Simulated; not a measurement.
# Cs2H2C: a trial structure relaxed, part 3 of 3

Aim: relax a trial structure of Cs2H2C and see where it ends.

DFT PBE, scalar-relativistic, plane waves, PAW.

## 6. Full relaxation

The end of the coarse run is the new start.

The input, input.yaml:

```yaml
crystal:
  lattice:
    - [4.9144851486, 0.0, 0.0]
    - [-2.4572425743, 4.2560689852, 0.0]
    - [0.0, 0.0, 39.15480936]
  atoms:
    - { symbol: Cs, position: [0.3333333333, 0.6666666667, 0.2298448829] }
    - { symbol: Cs, position: [0.6666666667, 0.3333333333, 0.333289684] }
    - { symbol: H, position: [0.0, 0.0, 0.2168840095], spin: -0.15 }
    - { symbol: H, position: [0.3333333333, 0.6666666667, 0.3089368794], spin: -0.25 }
    - { symbol: C, position: [0.0, 0.0, 0.3030800691], spin: 1.99 }
  periodic: [true, true, false]
basis:
  ecutwfc: 420
kpoints:
  mp_grid: { grid: [12, 12, 1] }
hamiltonian:
  xc: pbe
scf:
  occupations: { method: gaussian, width: 0.1 }
output:
  forces: true
  stress: true
  eigenvalues: true
  populations: true
  write_density: true
  write_potential: true
  elf: true
  volumetric_format: npy
magnetization:
  spin_polarized: true
relax:
  adjacent_minimum: "off"
  f_tol: 0.01
  max_steps: 80
  cell: { stress_2d_tol: 0.02 }
```

On the command line:

```sh
> dft run input.yaml --threads 1 --pin off --max-ram 2560MiB --backend cpu --events-out ev --progress --plain --runs-dir out
```

The program printed:

```text
Warning: RAYON_NUM_THREADS=1 ignored (pool sized by the plan → 1); use --threads N
Engine: dft, aarch64-unknown-linux-gnu
Pseudopotentials: kind: paw
Pseudopotential: Cs, paw, valence charge 9, recommended cutoff 420 eV (normal), Cs.paw
Pseudopotential: H, paw, valence charge 1, recommended cutoff 420 eV (normal), H.paw
Pseudopotential: C, paw, valence charge 4, recommended cutoff 420 eV (normal), C.paw
Functional definition: PBE
  parameter kappa = 0.804
  parameter beta = 0.06672455060314922
  exchange = pbe_x(kappa = kappa, mu = beta*pi^2/3)
  correlation = pbe_c(beta = beta)
Crystal: 5 atoms, lattice volume = 818.977 Å³
Basis set: ecut = 420 eV, 16025 PW (Γ), exchange–correlation on 72×72×540 points (8 copies of the dense FFT grid, shifted against one another)
Bands: 19, of which v1, the nominal top of the filled ones, is band 12 counted from 1 (11 counted from 0)
Symmetry: 6 space group operations
Space group: P3m1 (ITA 156), of the structure as read, at distance tolerance 9.4e-5 Å
Magnetic group: BNS 156.49 (UNI 1279), of the structure as read, at distance tolerance 9.4e-5 Å
k-points: 19 of 144 (time reversal used)
Non-local potential: Cs, projectors of the file, l = 0: 3, l = 1: 2, l = 2: 2, l = 3: 2
Non-local potential: H, projectors of the file, l = 0: 2, l = 1: 1
Non-local potential: C, projectors of the file, l = 0: 2, l = 1: 2, l = 2: 1
PAW form: soft (Blöchl's): semilocal exchange-correlation on the pseudo side does not see the compensation charge
PAW one-centre angular grid: Cs, 194 points (default); XC on 64 Gauss nodes
PAW one-centre angular grid: H, 110 points (default); XC on 64 Gauss nodes
PAW one-centre angular grid: C, 110 points (default); XC on 64 Gauss nodes
Initial density: superposition of atomic densities (neutral atoms: chi_scale 0, normalization atom)
Starting moments: Σ|m| = 2.39 μB on 3 of 5 sites
Initial wavefunctions: pseudopotential atomic-orbital guess
Functional: x = pbe(κ = 0.804, μ = 0.2195149727645171), c = pbe(β = 0.06672455060314922)
SCF iter   1: F=—  HF=-11619.591649 eV  |F-HF|=—  |Δ(HF+E_count)|=         —  Δρ=9.95e-3 (↑9.95e-3 ↓7.92e-3)  dr2=5.49e0  dr2_m=9.43e-2  M=2.000 μB ∫|m|=2.725 μB  β_m=0.30  ethr=3.10e-3  ⟨swp⟩=16.5  Hψ=7598  notcnv=0  defer=18
preconditioner: auto → Resta (q_TF=auto, 1.515 Å⁻¹)  ε∞=1.4  [insulator: Δε(μ)=0.156 eV  Ē_g=9.473 eV  σ=0.100 eV  W_gap=0.69  n_scr=48 (ndim 8)  ℏωp=5.8 eV  f_vac=0.718  D(μ)=1.35/eV (n_scr^D=6)  ε∞_Penn≈1.4  vacuum switching on, ρ_ref=6.5e-3 e/Å³]
spin=Collinear: Resta preconditioning applied to the charge; magnetization (m = ρ↑ − ρ↓) channel mixes plain (no charge-response kernel on spin).
SCF iter   2: F=—  HF=-11618.656291 eV  |F-HF|=—  |Δ(HF+E_count)|=   9.35e-1  Δρ=1.43e-2 (↑1.43e-2 ↓3.35e-3)  dr2=1.29e1  dr2_m=3.09e-1  M=2.268 μB ∫|m|=3.488 μB  β_m=0.30  ethr=3.10e-3  ⟨swp⟩=4.0  Hψ=1774  notcnv=0  defer=96
preconditioner: auto → LDOS  [metal: Δε(μ)=0.035 eV  Ē_g=9.173 eV  σ=0.100 eV  W_gap=0.20  n_scr=48 (ndim 8)  ℏωp=5.8 eV  f_vac=0.732  D(μ)=2.76/eV (n_scr^D=8)]
spin=Collinear: LDOS preconditioning applied to the charge; magnetization (m = ρ↑ − ρ↓) channel mixes plain (no charge-response kernel on spin).
SCF iter   3: F=—  HF=-11618.189838 eV  |F-HF|=—  |Δ(HF+E_count)|=   4.66e-1  Δρ=5.82e-3 (↑5.82e-3 ↓3.80e-3)  dr2=1.41e0  dr2_m=3.53e-2  M=2.000 μB ∫|m|=2.743 μB  β_m=0.30  ethr=3.10e-3  ⟨swp⟩=3.1  Hψ=1304  notcnv=0  defer=87
SCF iter   4: F=—  HF=-11617.875906 eV  |F-HF|=—  |Δ(HF+E_count)|=   3.14e-1  Δρ=3.94e-3 (↑3.94e-3 ↓1.50e-3)  dr2=3.95e-1  dr2_m=1.74e-2  M=2.000 μB ∫|m|=2.719 μB  β_m=0.30  ethr=3.10e-3  ⟨swp⟩=6.0  Hψ=2220  notcnv=0  defer=78
SCF iter   5: F=—  HF=-11617.835694 eV  |F-HF|=—  |Δ(HF+E_count)|=   4.02e-2  Δρ=9.11e-4 (↑9.11e-4 ↓7.44e-4)  dr2=4.99e-2  dr2_m=2.79e-3  M=2.000 μB ∫|m|=2.803 μB  β_m=1.00  ethr=1.65e-3  ⟨swp⟩=3.8  Hψ=1541  notcnv=0  defer=80
SCF iter   6: F=—  HF=-11617.835188 eV  |F-HF|=—  |Δ(HF+E_count)|=   5.06e-4  Δρ=7.76e-4 (↑7.76e-4 ↓3.75e-4)  dr2=1.18e-2  dr2_m=9.18e-4  M=2.000 μB ∫|m|=2.791 μB  β_m=0.30  ethr=2.08e-4  ⟨swp⟩=4.3  Hψ=1380  notcnv=0  defer=84
SCF iter   7: F=—  HF=-11617.836044 eV  |F-HF|=—  |Δ(HF+E_count)|=   8.56e-4  Δρ=4.58e-4 (↑4.58e-4 ↓2.77e-4)  dr2=4.01e-3  dr2_m=7.07e-4  M=2.000 μB ∫|m|=2.783 μB  β_m=0.30  ethr=4.91e-5  ⟨swp⟩=3.5  Hψ=1367  notcnv=0  defer=84
SCF iter   8: F=—  HF=-11617.837104 eV  |F-HF|=—  |Δ(HF+E_count)|=   1.06e-3  Δρ=1.92e-4 (↑1.51e-4 ↓1.92e-4)  dr2=8.44e-4  dr2_m=1.71e-4  M=2.000 μB ∫|m|=2.797 μB  β_m=0.30  ethr=1.67e-5  ⟨swp⟩=2.4  Hψ=926  notcnv=0  defer=80
SCF iter   9: F=—  HF=-11617.837476 eV  |F-HF|=—  |Δ(HF+E_count)|=   3.72e-4  Δρ=1.73e-4 (↑1.26e-4 ↓1.73e-4)  dr2=1.59e-4  dr2_m=1.62e-4  M=2.000 μB ∫|m|=2.798 μB  β_m=0.30  ethr=3.52e-6  ⟨swp⟩=2.8  Hψ=1166  notcnv=0  defer=76
SCF iter  10: F=—  HF=-11617.837695 eV  |F-HF|=—  |Δ(HF+E_count)|=   2.18e-4  Δρ=2.13e-4 (↑2.13e-4 ↓1.27e-4)  dr2=4.37e-4  dr2_m=2.12e-4  M=2.000 μB ∫|m|=2.794 μB  β_m=0.30  ethr=6.61e-7  ⟨swp⟩=2.3  Hψ=961  notcnv=0  defer=75
SCF iter  11: F=—  HF=-11617.837833 eV  |F-HF|=—  |Δ(HF+E_count)|=   1.38e-4  Δρ=1.40e-4 (↑1.40e-4 ↓1.04e-4)  dr2=7.31e-5  dr2_m=1.11e-4  M=2.000 μB ∫|m|=2.798 μB  β_m=0.30  ethr=6.61e-7  ⟨swp⟩=1.8  Hψ=735  notcnv=0  defer=74
Mixer restart at iter 11: flushing history
spin-set hold released at iteration 11 (site moments contracting): the magnetisation degrees of freedom join the quasi-Newton model from the next iteration; the mixer history was flushed
SCF iter  12: F=—  HF=-11617.837903 eV  |F-HF|=—  |Δ(HF+E_count)|=   7.05e-5  Δρ=1.52e-4 (↑1.52e-4 ↓8.02e-5)  dr2=2.84e-4  dr2_m=9.87e-5  M=2.000 μB ∫|m|=2.798 μB  β_m=0.65  ethr=3.05e-7  ⟨swp⟩=2.0  Hψ=813  notcnv=0  defer=74
SCF iter  13: F=—  HF=-11617.838020 eV  |F-HF|=—  |Δ(HF+E_count)|=   1.16e-4  Δρ=1.65e-4 (↑1.65e-4 ↓4.90e-5)  dr2=7.55e-4  dr2_m=8.11e-5  M=2.000 μB ∫|m|=2.797 μB  β_m=0.40  ethr=3.05e-7  ⟨swp⟩=2.0  Hψ=770  notcnv=0  defer=74
SCF iter  14: F=—  HF=-11617.838039 eV  |F-HF|=—  |Δ(HF+E_count)|=   1.93e-5  Δρ=6.23e-5 (↑6.23e-5 ↓4.87e-5)  dr2=1.23e-4  dr2_m=1.41e-5  M=2.000 μB ∫|m|=2.801 μB  β_m=0.53  ethr=3.05e-7  ⟨swp⟩=2.1  Hψ=1030  notcnv=0  defer=74
SCF iter  15: F=—  HF=-11617.838046 eV  |F-HF|=—  |Δ(HF+E_count)|=   7.41e-6  Δρ=6.36e-5 (↑6.36e-5 ↓2.67e-5)  dr2=1.00e-4  dr2_m=1.15e-5  M=2.000 μB ∫|m|=2.802 μB  β_m=0.60  ethr=3.05e-7  ⟨swp⟩=2.0  Hψ=1017  notcnv=0  defer=74
SCF iter  16: F=—  HF=-11617.838060 eV  |F-HF|=—  |Δ(HF+E_count)|=   1.39e-5  Δρ=1.75e-5 (↑1.42e-5 ↓1.75e-5)  dr2=3.82e-6  dr2_m=1.41e-6  M=2.000 μB ∫|m|=2.806 μB  β_m=0.77  ethr=3.05e-7  ⟨swp⟩=2.1  Hψ=775  notcnv=0  defer=74
SCF iter  17: F=—  HF=-11617.838065 eV  |F-HF|=—  |Δ(HF+E_count)|=   4.25e-6  Δρ=7.34e-6 (↑6.93e-6 ↓7.34e-6)  dr2=2.11e-6  dr2_m=2.40e-7  M=2.000 μB ∫|m|=2.807 μB  β_m=0.89  ethr=1.59e-8  ⟨swp⟩=2.9  Hψ=1029  notcnv=0  defer=74
SCF iter  18: F=—  HF=-11617.838065 eV  |F-HF|=—  |Δ(HF+E_count)|=   4.38e-7  Δρ=3.69e-6 (↑3.69e-6 ↓2.76e-6)  dr2=5.46e-7  dr2_m=1.97e-8  M=2.000 μB ∫|m|=2.807 μB  β_m=0.89  ethr=8.77e-9  ⟨swp⟩=2.4  Hψ=881  notcnv=0  defer=74
SCF iter  19: F=—  HF=-11617.838065 eV  |F-HF|=—  |Δ(HF+E_count)|=   1.35e-7  Δρ=3.34e-6 (↑3.34e-6 ↓9.84e-7)  dr2=3.22e-7  dr2_m=1.75e-8  M=2.000 μB ∫|m|=2.807 μB  β_m=0.94  ethr=2.27e-9  ⟨swp⟩=2.0  Hψ=872  notcnv=0  defer=74
iter 20 did not close the SCF: its close was put off until two iterations running show no level that it waits for move by more than its bar (scf_convergence_deferred on its scf_iter line)
SCF iter  20: F=-11617.838065 eV  HF=-11617.838065 eV  |F-HF|=1.99e-8  |Δ(HF+E_count)|=   5.28e-8  Δρ=1.50e-6 (↑1.50e-6 ↓4.54e-7)  dr2=8.43e-8  dr2_m=2.65e-9  M=2.000 μB ∫|m|=2.807 μB  β_m=0.97  ethr=4.17e-10  ⟨swp⟩=30.8  Hψ=9794  notcnv=0
iter 21 did not close the SCF: its close was put off until two iterations running show no level that it waits for move by more than its bar (scf_convergence_deferred on its scf_iter line)
SCF iter  21: F=-11617.838065 eV  HF=-11617.838065 eV  |F-HF|=5.10e-9  |Δ(HF+E_count)|=   3.34e-8  Δρ=2.87e-7 (↑2.87e-7 ↓1.97e-7)  dr2=3.45e-9  dr2_m=1.24e-10  M=2.000 μB ∫|m|=2.807 μB  β_m=0.87  ethr=3.51e-10  ⟨swp⟩=13.3  Hψ=5300  notcnv=0
SCF iter  22: F=-11617.838065 eV  HF=-11617.838065 eV  |F-HF|=2.54e-9  |Δ(HF+E_count)|=   4.14e-9  Δρ=1.17e-7 (↑1.17e-7 ↓5.43e-8)  dr2=5.03e-10  dr2_m=3.20e-11  M=2.000 μB ∫|m|=2.807 μB  ethr=1.44e-11  ⟨swp⟩=9.5  Hψ=4462  notcnv=0
SCF 1 converged in 22 iterations: F = -11617.838065 eV  dr2 = 5.03e-10
relax step   1: F+E_penalty+E_count = -11617.83806520 eV  Δ(F+E_penalty+E_count) = +0.000e0 eV  max|allowed force component| = 1.082e-2 eV/Å  Δτ_max = 0.0000 Å  P = -0.011 N/m  Ω = 818.977 Å³  fix = [c, alpha, beta]  reactions: c -0.000 N/m  (22 SCF iters, dr2 threshold 1.00e-7 eV, accepted)
[... 20 lines left out ...]
relax step   2: F+E_penalty+E_count = -11617.83817681 eV  Δ(F+E_penalty+E_count) = -1.116e-4 eV  max|allowed force component| = 2.871e-3 eV/Å  Δτ_max = 0.0105 Å  P = -0.004 N/m  Ω = 818.749 Å³  energy of the carried Pulay correction = +1.441e-5 eV  fix = [c, alpha, beta]  reactions: c -0.000 N/m  (10 SCF iters, dr2 threshold 7.32e-9 eV, accepted)
[... 16 lines left out ...]
relax step   3: F+E_penalty+E_count = -11617.83816534 eV  Δ(F+E_penalty+E_count) = +1.147e-5 eV  max|allowed force component| = 2.869e-3 eV/Å  Δτ_max = 0.0000 Å  P = -0.004 N/m  Ω = 818.749 Å³  fix = [c, alpha, beta]  reactions: c -0.000 N/m  stress off target by 3.86e-3 N/m on what of the cell is left free  SCF on the basis re-selected at this cell (its energy is not comparable with the rows above)  (10 SCF iters)
basis re-selected at this cell: Δ(F+E_penalty+E_count) = +1.147e-5 eV, ΔP = -0.000 N/m vs the last step (what re-selecting the basis moved, of the pressure what is left beyond the Pulay correction that the steps carried, after the strain that the cell walked since its last selection, with what the two solves' SCF thresholds leave and, on support functions, any second-order correction that the steps lacked; it is no measure of the basis error at this ecutwfc). This SCF's stress stands 3.86e-3 N/m from its target on what of the cell is left free (relax.cell.stress_2d_tol is 2.00e-2 N/m) and its largest allowed force component is 2.87e-3 eV/Å (relax.f_tol is 1.00e-2 eV/Å): within both
WARN: The output density's exchange-correlation potential varies sharply where the density is thin. Do not read a vacuum level from v_tot or v_xc, or from such a field of the output density. On a cell that repeats whose density bears no net charge and no dipole along the vacuum's axis use v_es (v_loc + v_h of the components); under efield.dipole_correction with no amplitude use v_es + v_field, which holds any external_charges[].barrier, or the levels of the report's work_function block, which leave it out; under a non-zero efield.amplitude the vacuum is tilted and has no level; on a cell that repeats and bears such a dipole with no correction it is tilted too, and efield.dipole_correction with no amplitude gives each side of its ramp a level where efield: is served; in a cell that repeats whose density bears a net charge (total_charge, or a fill off its count) it is curved and has none; of a slab under crystal.periodic whose density bears no net charge use v_es, which has a level on each side, short of where the two are joined; of another it falls or rises all the way out and has none; of a slab beside external_charges read slab_vacuum_level instead, which it has where they leave it neutral. The grid or the basis barely resolves most such structure, and the values can differ between equally converged runs; as a rule a tighter scf.convergence.dr2_threshold does not remove it. Where the density itself ripples (under the LDA too) a higher basis.ecutwfc lessens it. The files hold the spikes' plane waves up to the density's cutoff. Files: v_tot_of_output_density and the like, and their columns of v_z.tsv (output.write_potential); v_xc_of_output_density and the like, and their columns of v_comp_z.tsv (output.write_potential_components). Measured: with its Gaussian average of σ = 0.25 Å subtracted twice, the exchange-correlation potential is over 0.1 eV at 413 of the grid points where the equally averaged density (valence and model cores) is under 1e-3 e/Å³, and 0.802 eV at the most among them, at an averaged density of 8.3e-8 e/Å³. The input density's (outcome.potential() and, of a run that writes arrays, v_tot and v_xc) is over 0.1 eV, so measured, at 485 points of its own thin density, 0.785 eV at the most. See output.write_potential in the manual, Limitations
SCF converged after 10 iterations
Magnetization: 2.0000 μB (13.0000 up, 11.0000 down)
Absolute magnetization: 2.8067 μB (∫|ρ↑−ρ↓|, with the PAW one-centre terms)
Spin contamination: 0.3377 ħ² per cell (⟨S²⟩ above its minimum at these occupations)
Per-site moments (μB) at R_I (Å): [(-0.00647763546466686, 1.189043326554685), (0.05678308193799789, 1.2327713181180675), (-0.1357778172827692, 1.189043326554685), (-0.22806557803641983, 1.1747525639742127), (1.81149559542227, 1.1747525639742127)]
Free energy (F): -11617.838165 eV
Harris-Foulkes:  -11617.838165 eV  (|F-HF|=2.00e-11)
Internal energy: -11617.822773 eV  (E = F + TS)
E sigma→0 (E₀):  -11617.830469 eV
Entropy (-TS):   -0.015392 eV (-3.078 meV/atom)
Fermi energy:    -2.776474 eV
--- Per-component energies (eV) ---
  E_band       = -276.505711
  E_kinetic    = 387.586454
  E_local      = -19542.714739  (includes V_loc(G=0)·N_el)
  E_nonlocal   = 91.700026
  E_hartree    = 9582.180440
  E_xc         = -410.618637
  E_vxc        = -330.102435  (∫ρ·V_xc dr)
  E_paw        = -10231.969391  (= ΣΔE_a)
  E_vpaw       = -47.333832  (= ΣTr[D̂ρ^β])
  E_aug_tail   = -0.002037  (compensation charges beyond the density's cutoff)
  E_ewald      = 8506.015110
  E_smearing   = -0.015392  (= −TS)
  E_closure    = -0.000000  (closes the sum)
  Σ components = -11617.838165   (vs F -11617.838165, Δ=0.00e0)
--- Forces (eV/Å), atoms counted from 1 ---
  atom   1  Cs    -0.00000000    -0.00000000    -0.00100942
  atom   2  Cs    -0.00000000    -0.00000000     0.00183894
  atom   3  H      0.00000000    -0.00000000     0.00285165
  atom   4  H      0.00000000    -0.00000000    -0.00081258
  atom   5  C      0.00000000    -0.00000000    -0.00286863
  max |Σ_I F_I| component: 2.72e-8 eV/Å
--- 2D stress c σ (N/m, compression-positive) ---
       -0.003864       0.000000      -0.000000
        0.000000      -0.003864       0.000000
       -0.000000       0.000000      -0.000000
  P = ½ c Tr σ = -0.0039 N/m
--- Band table (eV; the first three rows and the last of 38) ---
  k-point 0 ↑: bands = ["-24.7247", "-23.8690", "-12.6965", "-11.4474", "-11.4474", "-11.3001", "-10.7708", "-10.5495", "-10.5495", "-4.4383", "-3.9808", "-3.9808", "-3.8382", "-3.2277", "-1.8921 (-1.8923°)", "-1.0620", "-0.3280", "0.6048", "0.7616"]
  k-point 1 ↑: bands = ["-24.7230", "-23.8677", "-12.7140", "-11.5454", "-11.4546", "-11.1965", "-10.7687", "-10.5733", "-10.5542", "-4.4638", "-4.2093", "-3.9636", "-3.5066", "-3.1855", "-1.8497 (-1.8499°)", "-1.0085", "-0.2803", "0.6400", "0.7923"]
  k-point 2 ↑: bands = ["-24.7182", "-23.8642", "-12.7654", "-11.6577", "-11.4743", "-11.0681", "-10.7651", "-10.6346", "-10.5670", "-4.6329", "-4.2206", "-3.9177", "-3.1932", "-3.0078", "-1.7182 (-1.7183°)", "-0.8463", "-0.1334", "0.7177", "0.8805"]
  k-point 18 ↓: bands = ["-24.6468", "-23.8517", "-11.9128", "-11.6842", "-11.6639", "-10.8536", "-10.7572", "-10.7465", "-8.8865", "-4.7773", "-3.1768", "-1.7431", "-1.3978", "-1.0412", "0.5267 (0.5267°)", "0.5274 (0.5274°)", "0.5749 (0.5749°)", "1.5037", "1.6409"]
  ° read free of the cell's end (the report's vacuum.weakly_bound_levels)
--- Relaxed structure (2 steps of the walk, 2 accepted, 1 SCFs on fresh bases) ---
  F+E_penalty+E_count = -11617.83816534 eV   max|allowed force component| = 2.869e-3 eV/Å   (the final SCF, on the basis selected at the relaxed cell)
  cell:  # Å, volume = 818.7490 Å³
    - [4.913800392513324, 0.0, -1.9993319954741208e-85]
    - [-2.456900196256662, 4.255475969042484, 3.596767494258267e-85]
    - [-1.5929128029315666e-84, 2.3892708115954847e-84, 39.15480936]
  atoms:
    - { symbol: Cs, position: [0.33333333333333326, 0.6666666666666665, 0.22990769858518703] }
    - { symbol: Cs, position: [0.6666666666666667, 0.33333333333333326, 0.33320262525235406] }
    - { symbol: H, position: [-1.4806354274613352e-17, -3.3306690739077814e-17, 0.21687254383058288] }
    - { symbol: H, position: [0.33333333333333326, 0.6666666666666665, 0.3092052425701771] }
    - { symbol: C, position: [-1.4871571021733248e-17, -3.3306690739077814e-17, 0.3028474146616988] }
--- Löwdin populations: 5 sites ---
  site symbol       q [e]    m [muB]
     0     Cs      8.2608    -0.0071
     1     Cs      8.1754     0.0458
     2      H      1.5060    -0.1606
     3      H      1.3120    -0.2915
     4      C      4.5841     2.3673
  spilling = 0.006738 (of n_electrons = 24.000000)
```

It took 12 min on 1 thread of Arm Neoverse N1, shared host; peak memory 1.3 GiB.

Step by step:

```
step  energy from step 1 (eV/cell)  largest force component (eV/Å)  area (Å²)
   1                        0.0000                          0.0108     20.916
   2                       -0.0001                          0.0029     20.911
   3                       -0.0001                          0.0029     20.911
```

Step 1 is the start. The plane-wave basis is chosen anew at step 3, where the geometry repeats and the energy can jump.

```
                                               before          after
                                 a (Å)          4.914          4.914
                                 b (Å)          4.914          4.914
                                 γ (°)          120.0          120.0
                        area (Å²/atom)           4.18           4.18
thickness between outermost nuclei (Å)           4.56           4.55
                 shortest distance (Å)          2.847          2.848
                           layer group  p3m1 (No. 69)  p3m1 (No. 69)
```

Site by site:

```
atom  moment in the atom's sphere (μB)  Löwdin electrons
 Cs1                             -0.01              8.26
 Cs2                              0.06              8.18
  H3                             -0.14              1.51
  H4                             -0.23              1.31
  C5                              1.81              4.58
```

The Löwdin counts miss 0.16 of the 24 electrons, which the atomic orbitals do not span, so they are no charges.

Density in a lattice plane of the grid's cell (edges 4.91 and 39.15 Å, at 0.667 of the third edge), which holds Cs and H.

Values in e/Å³, 12 rows by 6 columns:
```
0.00 0.00 0.00 0.00 0.00 0.00
0.00 0.00 0.00 0.00 0.00 0.00
0.00 0.00 0.00 0.00 0.00 0.00
0.00 0.00 0.00 0.00 0.00 0.00
0.00 0.00 0.00 0.00 0.00 0.00
0.00 0.00 0.00 0.00 0.00 0.00
0.00 0.00 0.00 0.00 0.00 0.00
0.08 0.05 0.10 0.05 0.08 0.18
0.03 0.48 1.08 0.49 0.04 0.01
0.00 0.00 0.00 0.00 0.00 0.00
0.00 0.00 0.00 0.00 0.00 0.00
0.00 0.00 0.00 0.00 0.00 0.00
```
Columns run along the first of these edges and rows up along the second, over one cell in 6 and 12 even steps from the bottom left corner. Atoms in the plane (fractional): Cs at (0.33, 0.23), H at (0.33, 0.31).

ELF in the same plane.

Ten even steps from ' ' (0.00) to '@' (1.00):
```
            
            
            
            
            
            
            
            
            
            
            
            
..  --  ..==
  %%@@%%  ..
..%%%%%%..  
  **%%**  ==
            
            
            
            
```
Columns run along the first of these edges and rows up along the second, over one cell in 6 and 20 even steps from the bottom left corner. Atoms in the plane (fractional): Cs at (0.33, 0.23), H at (0.33, 0.31).

Both are smooth fields of the valence electrons: close to the nuclei they are not physical.

Spin density (up less down) in a lattice plane of the grid's cell (edges 4.91 and 39.15 Å, at 0.667 of the third edge), which holds Cs and H.

Ten even steps from '0' (-0.15 e/Å³) to '9' (0.03 e/Å³):
```
888888
888888
888888
888888
888888
888888
888888
888888
888888
888888
888888
888888
888888
970799
888888
888888
888888
888888
888888
888888
```
Columns run along the first of these edges and rows up along the second, over one cell in 6 and 20 even steps from the bottom left corner. Atoms in the plane (fractional): Cs at (0.33, 0.23), H at (0.33, 0.31).

Outside the cores ELF peaks at 1.00 beside H, off the lines to its neighbours, 1.3 Å from H; 1.00 at H; 0.91 beside C, off the lines to its neighbours, 0.9 Å from C.

## 7. Results

This closing draws on all 3 parts. Changes of volume or cell count from the first structure of part 1.

| quantity | value |
| --- | --- |
| symmetry at the end (tolerance 0.05 Å) | layer group p3m1 (No. 69) |
| relaxed cell | a = 4.914 Å, b = 4.914 Å, γ = 120.0° |
| area | 4.18 Å²/atom |
| thickness between outermost nuclei | 4.55 Å |
| energy over the elements (uncorrected; H, N, O, F and Cl as molecules) | +1.28 eV/atom |
| gap on the mesh | none (metal) |
| total moment | 2.00 μB/cell |

The layer group p3m1 (No. 69) is kept, and the area per atom grows by 1.8 % from the first guess. The formation energy is positive, so the separate elements lie lower. No finished test with a distortion of lower symmetry is shown, so the end may be a saddle point. Other magnetic orders were not searched.
